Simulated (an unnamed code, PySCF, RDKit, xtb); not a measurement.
# C2H8BSe+: a search for the lowest isomer, part 2 of 2

Given the formula C2H8BSe+ (charge +1) and nothing else, which arrangement of the atoms is the most stable in the gas at 298.15 K, and what are its properties?

xtb, the unnamed code and PySCF; isolated molecules. The steps go on from the part before.

### Step 11. c955c at CCSD(T)/def2-SVP

The input, input.yaml:

```yaml
basis:
  gaussian:
    orbitals: def2-SVP
crystal:
  periodic: [false, false, false]
  atoms:
    - symbol: C
      position_ang: [-1.526252, -2.265775, -0.553377]
    - symbol: C
      position_ang: [0.952461, 1.034664, 1.157267]
    - symbol: B
      position_ang: [-0.276559, -1.421164, -0.331381]
    - symbol: Se
      position_ang: [0.205316, -0.734138, 1.538809]
    - symbol: H
      position_ang: [-2.197186, -2.452241, 0.295028]
    - symbol: H
      position_ang: [-2.101323, -1.809327, -1.384031]
    - symbol: H
      position_ang: [-1.199894, -3.235479, -0.981557]
    - symbol: H
      position_ang: [0.575204, -1.124780, -1.123645]
    - symbol: H
      position_ang: [-1.148983, -0.332278, 1.967936]
    - symbol: H
      position_ang: [1.073245, 1.541360, 2.123061]
    - symbol: H
      position_ang: [0.291407, 1.590609, 0.483004]
    - symbol: H
      position_ang: [1.931741, 0.846556, 0.697776]
total_charge: 1
correlation:
  method: ccsd_t
  frozen_orbitals: {H: 0, Se: 9, C: 1, B: 1}
```

Run with:

```console
$ dft run input.yaml --threads 2 --pin off --max-ram 4350MiB --events-out events.jsonl --progress --plain --runs-dir runs
```

Output (excerpt; [...] marks lines left out):

```text
Warning: RAYON_NUM_THREADS=2 ignored (pool sized by the plan → 2); use --threads N
Functional definition: HF
  name "HF"
[...]
1161 factors; integrals over basis functions are off by at most 1.2e-3 eV
[...]
mean field -68145.38980833 eV, -2504.2968848519 hartree, gradient 2.3e-6 eV, S^2 0.000000; 0 other end points of the search recorded, 0 dependent functions left out
12 core orbitals not correlated: weight in the atoms' cores, before any rotation towards them, 1.000 or more for the frozen orbitals, at most 0.000 for the correlated occupied ones
reference -68145.38980833 eV, -2504.2968848519 hartree; 17, 17 occupied and 85, 85 virtual orbitals, 1161 factors
second order -16.54060716 eV of doubles, -0.00000000 eV of singles
cycle   1  -17.38217479 eV  change   -8.4e-1 eV  update   8.7e-2
[...]
cycle   9  -17.93769316 eV  change    1.5e-5 eV  update   2.0e-5
perturbative correction -0.50992516 eV, -0.0187394040 hartree
Total energy: -68163.83742665 eV, -2504.9748223211 hartree
```

Run time: 23 s. Hardware: 2 threads of Intel Xeon at 2.50GHz (Skylake/Cascade Lake), shared host; peak memory 0.6 GiB.

### Step 12. Putting it together

Energies in kcal/mol from c571a; G adds the thermal terms to the CCSD(T)/def2-SVP + MP2/def2-TZVPP - MP2/def2-SVP energy. The columns left of the relaxed level are at the tight-binding geometries.

```
label        SMILES     spin  GFN2-xTB  HF/STO-3G  r2SCAN-D4/def2-SVP  r2SCAN-D4/def2-SVP, relaxed  HF/def2-SVP  MP2/def2-SVP  CCSD(T)/def2-SVP + MP2/def2-TZVPP - MP2/def2-SVP    G  share at equilibrium     T1
c571a  CB(C)[SeH2+]  singlet       0.0        0.0                 0.0                          0.0          0.0           0.0                                               0.0  0.0               100.0 %  0.009
c955c     CB[SeH+]C  singlet      -2.1        1.4                11.5                         11.4          8.3          10.7                                               7.4  8.4               < 0.1 %  0.009
c955b     CB[SeH+]C  singlet      -1.9        1.9                11.8                         11.6          8.7          10.9                                               7.5  8.8               < 0.1 %  0.009
```

Lowest found: c571a, `CB(C)[SeH2+]`, a singlet of point group C1. Bond lengths: C1–B3 1.533 Å, C2–B3 1.534 Å, B3–Se4 2.137 Å, C1–H5 1.103 Å, C1–H6 1.099 Å, C1–H7 1.112 Å, C2–H8 1.100 Å, C2–H9 1.111 Å, C2–H10 1.102 Å, Se4–H11 1.475 Å, Se4–H12 1.475 Å. Some angles: C1–B3–C2 132.2°, C1–B3–Se4 113.8°, C2–B3–Se4 113.9°, B3–C1–H5 110.6°, B3–C1–H6 118.4°, B3–C1–H7 105.3°, B3–C2–H8 117.0°, B3–C2–H9 106.2°, B3–C2–H10 111.2°, B3–Se4–H11 98.3°.

```xyz
12

C    -2.0198   -1.6979    0.5111
C    -0.2284   -0.3489   -1.1734
B    -0.9862   -0.6312    0.1307
Se   -0.6269    0.8085    1.6686
H    -1.8517   -2.6242   -0.0635
H    -2.1546   -1.9397    1.5743
H    -2.9935   -1.3069    0.1429
H     0.0094    0.7023   -1.3950
H     0.7448   -0.8784   -1.0872
H    -0.7391   -0.8035   -2.0375
H     0.7983    1.0678    1.3903
H    -0.3397   -0.1334    2.7668
```

### Step 13. Density, orbitals and dipole (PBE0/def2-TZVPD)

The input, input.yaml:

```yaml
crystal:
  periodic: [false, false, false]
  atoms:
    - {symbol: C, position_ang: [-2.019820, -1.697907, 0.511086]}
    - {symbol: C, position_ang: [-0.228404, -0.348948, -1.173381]}
    - {symbol: B, position_ang: [-0.986152, -0.631224, 0.130705]}
    - {symbol: Se, position_ang: [-0.626902, 0.808463, 1.668595]}
    - {symbol: H, position_ang: [-1.851661, -2.624155, -0.063515]}
    - {symbol: H, position_ang: [-2.154639, -1.939659, 1.574267]}
    - {symbol: H, position_ang: [-2.993480, -1.306935, 0.142860]}
    - {symbol: H, position_ang: [0.009372, 0.702282, -1.394976]}
    - {symbol: H, position_ang: [0.744789, -0.878374, -1.087230]}
    - {symbol: H, position_ang: [-0.739118, -0.803452, -2.037540]}
    - {symbol: H, position_ang: [0.798345, 1.067792, 1.390316]}
    - {symbol: H, position_ang: [-0.339722, -0.133420, 2.766840]}
basis:
  gaussian: {orbitals: def2-TZVPD}
hamiltonian: {xc: {name: PBE0}}
total_charge: 1
output: {forces: true, orbitals: {seedname: orbitals}}
```

Run with:

```console
$ dft run input.yaml --threads 2 --pin off --max-ram 4350MiB --events-out events.jsonl --progress --plain --runs-dir runs
```

Output (excerpt; [...] marks lines left out):

```text
Warning: RAYON_NUM_THREADS=2 ignored (pool sized by the plan → 2); use --threads N
Functional definition: PBE0
  name "PBE0"
[...]
1374 factors; their error is unknown
[...]
mean field -68213.09988975 eV, -2506.7851844487 hartree, gradient 1.5e-5 eV, S^2 0.000000; 0 other end points of the search recorded, 0 dependent functions left out
[...]
reference -68213.09992412 eV, -2506.7851857117 hartree; 29, 29 occupied and 211, 211 virtual orbitals, 1374 factors
[...]
Atom 7 at     0.009372     0.702282    -1.394976 Å, force    -0.075374    -0.269866     0.067956 eV/Å
Atom 8 at     0.744789    -0.878374    -1.087230 Å, force    -0.208922     0.131905    -0.015484 eV/Å
Atom 9 at    -0.739118    -0.803452    -2.037540 Å, force     0.127180     0.133795     0.221055 eV/Å
Atom 10 at     0.798345     1.067792     1.390316 Å, force    -0.049333    -0.021159     0.006381 eV/Å
Atom 11 at    -0.339722    -0.133420     2.766840 Å, force    -0.005959     0.025809    -0.046297 eV/Å
Dipole moment:     0.167829    -0.188939    -0.026112 e Å
```

It took 18 s on 2 threads of Intel Xeon at 2.50GHz (Skylake/Cascade Lake), shared host; peak memory 0.71 GiB.

### Step 14. Frequencies after a tight-binding relaxation (GFN2-xTB)

The input, start.xyz:

```xyz
12
c571a
C     -2.019820    -1.697907     0.511086
C     -0.228404    -0.348948    -1.173381
B     -0.986152    -0.631224     0.130705
Se    -0.626902     0.808463     1.668595
H     -1.851661    -2.624155    -0.063515
H     -2.154639    -1.939659     1.574267
H     -2.993480    -1.306935     0.142860
H      0.009372     0.702282    -1.394976
H      0.744789    -0.878374    -1.087230
H     -0.739118    -0.803452    -2.037540
H      0.798345     1.067792     1.390316
H     -0.339722    -0.133420     2.766840
```

Run with:

```console
$ xtb start.xyz --gfn 2 --ohess tight --chrg 1
```

Output (excerpt; [...] marks lines left out):

```text
[...]
         ::                     SUMMARY                     ::
         :::::::::::::::::::::::::::::::::::::::::::::::::::::
         :: total energy             -12.304203563202 Eh    ::
         :: gradient norm              0.000180021434 Eh/a0 ::
         :: HOMO-LUMO gap              4.131963023173 eV    ::
         ::.................................................::
         :: SCC energy               -12.450184963947 Eh    ::
         :: -> isotropic ES            0.113936087243 Eh    ::
         :: -> anisotropic ES         -0.006597329027 Eh    ::
         :: -> anisotropic XC          0.005325011840 Eh    ::
         :: -> dispersion             -0.005267758291 Eh    ::
         :: repulsion energy           0.145981400745 Eh    ::
         :: add. restraining           0.000000000000 Eh    ::
         :: total charge               1.000000000000 e     ::
         :::::::::::::::::::::::::::::::::::::::::::::::::::::
[...]
          | TOTAL ENERGY              -12.304203563206 Eh   |
          | TOTAL ENTHALPY            -12.205998262674 Eh   |
          | TOTAL FREE ENERGY         -12.247391279004 Eh   |
          | GRADIENT NORM               0.000180032364 Eh/α |
[...]
```

### Step 15. Electronic excitations (TD-CAM-B3LYP/def2-SVPD)

An in-house driver calls PySCF's response routines at TD-CAM-B3LYP/def2-SVPD; it has no typed input.

Output:

```text
coarse grid: 42648 points
cycle   1  E = -2506.8098826519  dE = -4.101e-01  |g| = 4.012e-01  |ddm| = 4.130e+00
cycle   2  E = -2506.8353396389  dE = -2.546e-02  |g| = 3.054e-01  |ddm| = 9.258e-01
cycle   3  E = -2506.8536966180  dE = -1.836e-02  |g| = 2.993e-02  |ddm| = 4.754e-01
cycle   4  E = -2506.8539154067  dE = -2.188e-04  |g| = 8.936e-03  |ddm| = 6.767e-02
cycle   5  E = -2506.8539432785  dE = -2.787e-05  |g| = 2.357e-03  |ddm| = 1.927e-02
cycle   6  E = -2506.8539451567  dE = -1.878e-06  |g| = 7.828e-04  |ddm| = 6.165e-03
final grid: 89680 points
cycle   7  E = -2506.8539477551  dE = -1.293e-07  |g| = 6.755e-04  |ddm| = 3.110e-03
cycle   8  E = -2506.8539477869  dE = -3.172e-08  |g| = 6.008e-04  |ddm| = 1.928e-03
cycle   9  E = -2506.8539478635  dE = -7.663e-08  |g| = 2.581e-05  |ddm| = 8.656e-04
cycle  10  E = -2506.8539478638  dE = -3.338e-10  |g| = 1.279e-05  |ddm| = 6.073e-05
converged SCF energy = -2506.8539478638

Static polarisability (au): isotropic 61.353, principal 49.044 62.488 72.528

Singlet excitations
state   eV       nm        f      main configurations
  1   6.1192    202.6   0.00788   H->L 0.95
  2   6.6560    186.3   0.00101   H-1->L 0.90
  3   6.9172    179.2   0.00059   H->L+1 0.95
  4   7.6986    161.0   0.01032   H->L+2 0.93
  5   8.1054    153.0   0.00055   H-3->L 0.51, H-4->L 0.33
  6   8.2889    149.6   0.03818   H-4->L 0.47, H->L+3 0.29, H-3->L 0.13
  7   8.3641    148.2   0.16366   H-2->L 0.81, H-3->L 0.10
  8   8.6563    143.2   0.24123   H-1->L+1 0.44, H->L+3 0.28, H-3->L 0.11

Triplet excitations (Tamm-Dancoff, eV): 5.5858 6.1097 6.4264
```

The roots found:

```
excited state  energy (eV)  strength
            1        6.119    0.0079
            2        6.656    0.0010
            3        6.917    0.0006
            4        7.699    0.0103
            5        8.105    0.0006
            6        8.289    0.0382
            7        8.364    0.1637
            8        8.656    0.2412
```

### Step 16. NMR shieldings (GIAO PBE0/pcSseg-1)

An in-house driver calls PySCF's response routines at GIAO PBE0/pcSseg-1; it has no typed input.

Output:

```text
coarse grid: 42648 points
cycle   1  E = -2506.4159256713  dE = -5.865e-01  |g| = 8.117e-01  |ddm| = 2.939e+00
cycle   2  E = -2506.4137498530  dE =  2.176e-03  |g| = 6.582e-01  |ddm| = 9.273e-01
cycle   3  E = -2506.4736878001  dE = -5.994e-02  |g| = 1.018e-01  |ddm| = 5.568e-01
cycle   4  E = -2506.4756943450  dE = -2.007e-03  |g| = 1.927e-02  |ddm| = 9.887e-02
cycle   5  E = -2506.4758090881  dE = -1.147e-04  |g| = 3.335e-03  |ddm| = 2.210e-02
cycle   6  E = -2506.4758121222  dE = -3.034e-06  |g| = 1.344e-03  |ddm| = 4.373e-03
final grid: 89680 points
cycle   7  E = -2506.4758192072  dE =  5.306e-08  |g| = 1.407e-03  |ddm| = 2.617e-03
cycle   8  E = -2506.4758190897  dE =  1.175e-07  |g| = 1.528e-03  |ddm| = 2.639e-03
cycle   9  E = -2506.4758197828  dE = -6.931e-07  |g| = 5.757e-05  |ddm| = 1.404e-03
cycle  10  E = -2506.4758197837  dE = -9.040e-10  |g| = 1.242e-05  |ddm| = 6.109e-05
converged SCF energy = -2506.4758197837

GIAO shielding tensors (ppm)
atom      isotropic    diamagn.    paramagn.     s11        s22        s33       span
  0 C      162.887     254.082     -91.195    134.658    171.821    182.180     47.522
  1 C      163.056     256.129     -93.073    136.084    169.985    183.101     47.017
  2 B       10.767     191.668    -180.901    -85.192     45.576     71.917    157.109
  3 Se    1803.550    3001.661   -1198.110   1564.732   1855.906   1990.012    425.280
  4 H       28.578      27.703       0.875     24.763     26.688     34.284      9.521
  5 H       29.339      28.409       0.930     24.784     29.368     33.865      9.081
  6 H       29.328      26.314       3.014     25.659     26.968     35.357      9.698
  7 H       29.299      31.106      -1.807     24.875     29.265     33.758      8.882
  8 H       29.493      30.081      -0.588     25.715     27.486     35.277      9.562
  9 H       28.706      28.818      -0.111     24.714     26.765     34.641      9.927
 10 H       26.259      29.212      -2.953     18.730     20.967     39.081     20.351
 11 H       26.244      28.149      -1.905     18.600     20.710     39.423     20.822
```

Isotropic shieldings, averaged over atoms that the bond graph makes equivalent (absolute, not shifts; non-relativistic, which misses 10 ppm and more beside bromine and heavier atoms):

| atoms | shielding (ppm) |
| --- | --- |
| C1, C2 | 163.0 |
| B3 | 10.8 |
| Se4 | 1803.6 |
| H5, H6, H7, H8, H9, H10 | 29.12 |
| H11, H12 | 26.25 |

### Step 17. One electron fewer at the same geometry (PBE0/def2-TZVPD)

input.yaml, as its differences from that of step 13:

```diff
@@ -16,5 +16,9 @@
 basis:
-  gaussian: {orbitals: def2-TZVPD}
-hamiltonian: {xc: {name: PBE0}}
-total_charge: 1
-output: {forces: true, orbitals: {seedname: orbitals}}
+  gaussian:
+    orbitals: def2-TZVPD
+hamiltonian:
+  xc: {name: PBE0}
+magnetization:
+  spin_polarized: true
+  initial_magnetization: 1
+total_charge: 2
```

Run with:

```console
$ dft run input.yaml --threads 2 --pin off --max-ram 4350MiB --events-out events.jsonl --progress --plain --runs-dir runs
```

Output (excerpt; [...] marks lines left out):

```text
Warning: RAYON_NUM_THREADS=2 ignored (pool sized by the plan → 2); use --threads N
Functional definition: PBE0
  name "PBE0"
[...]
1374 factors; their error is unknown
[...]
mean field -68197.11226293 eV, -2506.1976499998 hartree, gradient 2.4e-5 eV, S^2 0.756919; 2 other end points of the search recorded, 0 dependent functions left out
reference -68197.11229634 eV, -2506.1976512274 hartree; 29, 28 occupied and 211, 212 virtual orbitals, 1374 factors
Total energy: -68197.11229634 eV, -2506.1976512274 hartree
```

Wall time 35 s (2 threads of Intel Xeon at 2.50GHz (Skylake/Cascade Lake), shared host); peak memory 0.86 GiB.

Difference from the parent: 15.99 eV.

### Step 18. One electron more at the same geometry (PBE0/def2-TZVPD)

input.yaml, as its differences from that of step 17:

```diff
@@ -18,4 +18,2 @@
     orbitals: def2-TZVPD
-hamiltonian:
-  xc: {name: PBE0}
 magnetization:
@@ -23,2 +21,5 @@
   initial_magnetization: 1
-total_charge: 2
+hamiltonian:
+  xc: {name: PBE0}
+scf:
+  lower_state_search: "off"
```

Run with:

```console
$ dft run input.yaml --threads 2 --pin off --max-ram 4350MiB --events-out events.jsonl --progress --plain --runs-dir runs
```

Output (excerpt; [...] marks lines left out):

```text
Warning: RAYON_NUM_THREADS=2 ignored (pool sized by the plan → 2); use --threads N
Functional definition: PBE0
  name "PBE0"
[...]
1374 factors; their error is unknown
[...]
mean field -68217.83267248 eV, -2506.9591110059 hartree, gradient 2.6e-6 eV, S^2 0.755753; 0 other end points of the search recorded, 0 dependent functions left out
reference -68217.83273628 eV, -2506.9591133504 hartree; 30, 29 occupied and 210, 211 virtual orbitals, 1374 factors
Total energy: -68217.83273628 eV, -2506.9591133504 hartree
Checks for a lower state left out: stability, starts, cluster_reference, orbital_swaps, neighbouring_geometries, increment
```

Wall time 19 s (2 threads of Intel Xeon at 2.50GHz (Skylake/Cascade Lake), shared host); peak memory 0.78 GiB.

Parent less the species with the added electron: 4.73 eV.

### Step 19. The triplet at the same geometry (PBE0/def2-TZVPD)

The input, input.yaml:

```yaml
crystal:
  periodic: [false, false, false]
  atoms:
    - symbol: C
      position_ang: [-2.019820, -1.697907, 0.511086]
    - symbol: C
      position_ang: [-0.228404, -0.348948, -1.173381]
    - symbol: B
      position_ang: [-0.986152, -0.631224, 0.130705]
    - symbol: Se
      position_ang: [-0.626902, 0.808463, 1.668595]
    - symbol: H
      position_ang: [-1.851661, -2.624155, -0.063515]
    - symbol: H
      position_ang: [-2.154639, -1.939659, 1.574267]
    - symbol: H
      position_ang: [-2.993480, -1.306935, 0.142860]
    - symbol: H
      position_ang: [0.009372, 0.702282, -1.394976]
    - symbol: H
      position_ang: [0.744789, -0.878374, -1.087230]
    - symbol: H
      position_ang: [-0.739118, -0.803452, -2.037540]
    - symbol: H
      position_ang: [0.798345, 1.067792, 1.390316]
    - symbol: H
      position_ang: [-0.339722, -0.133420, 2.766840]
basis:
  gaussian: {orbitals: def2-TZVPD}
hamiltonian: {xc: pbe0}
total_charge: 1
magnetization: {spin_polarized: true, initial_magnetization: 2}
```

Run with:

```console
$ dft run input.yaml --threads 2 --pin off --max-ram 4350MiB --events-out events.jsonl --progress --plain --runs-dir runs
```

Output (excerpt; [...] marks lines left out):

```text
Warning: RAYON_NUM_THREADS=2 ignored (pool sized by the plan → 2); use --threads N
Functional definition: PBE0
  name "PBE0"
[...]
1374 factors; their error is unknown
[...]
mean field -68207.70788390 eV, -2506.5870318885 hartree, gradient 1.8e-5 eV, S^2 2.006785; 6 other end points of the search recorded, 0 dependent functions left out
reference -68207.70792761 eV, -2506.5870334946 hartree; 30, 28 occupied and 210, 212 virtual orbitals, 1374 factors
Total energy: -68207.70792761 eV, -2506.5870334946 hartree
```

Wall time 49 s (2 threads of Intel Xeon at 2.50GHz (Skylake/Cascade Lake), shared host); peak memory 0.86 GiB.

It lies 5.39 eV above the singlet.

### Step 20. Outcome

The summary covers parts 1 to 2.

| quantity | value |
| --- | --- |
| lowest structure found | CB(C)[SeH2+], singlet, C1 |
| next finalist | CB[SeH+]C, singlet, 8.4 kcal/mol higher in G |
| share at equilibrium, among the finalists | 100.0 % |
| funnel | 59 starts, 38 minima at GFN2-xTB, 19 screening runs, 4 relaxed, 3 ranked |
| harmonic wavenumbers, lowest and highest (r2SCAN-D4/def2-SVP) | 74 and 3165 cm⁻¹ |
| rotational constants, same geometry | 0.2279, 0.08479, 0.06415 cm⁻¹ |
| HOMO energy (PBE0/def2-TZVPD) | -13.96 eV |
| LUMO energy (PBE0/def2-TZVPD) | -6.48 eV |
| HOMO–LUMO gap (PBE0/def2-TZVPD) | 7.47 eV |
| lowest excitation (TD-CAM-B3LYP/def2-SVPD) | 6.12 eV (f = 0.008) |
| strongest of the states computed, same level | 8.66 eV (f = 0.241) |
| lowest triplet excitation, same level, Tamm-Dancoff | 5.59 eV |
| vertical ionisation energy | 15.99 eV |
| vertical recombination energy (electron added) | 4.73 eV |
| vertical triplet less singlet | +5.39 eV |

What this shows: The lowest structure found is `CB(C)[SeH2+]`. Among the finalists first place is clear (8.4 kcal/mol); structures outside the list aren't covered. HF/STO-3G, r2SCAN-D4/def2-SVP, r2SCAN-D4/def2-SVP, relaxed, HF/def2-SVP and MP2/def2-SVP already put its bonding pattern lowest among the structures in one piece; GFN2-xTB favours the singlet CB[SeH+]C. 11 minima inside the window were never screened. The search is not exhaustive (a finite list of starts, one conformer a finalist), so a lower isomer can't be ruled out. Patterns outside the rules of the enumeration were met only by chance.
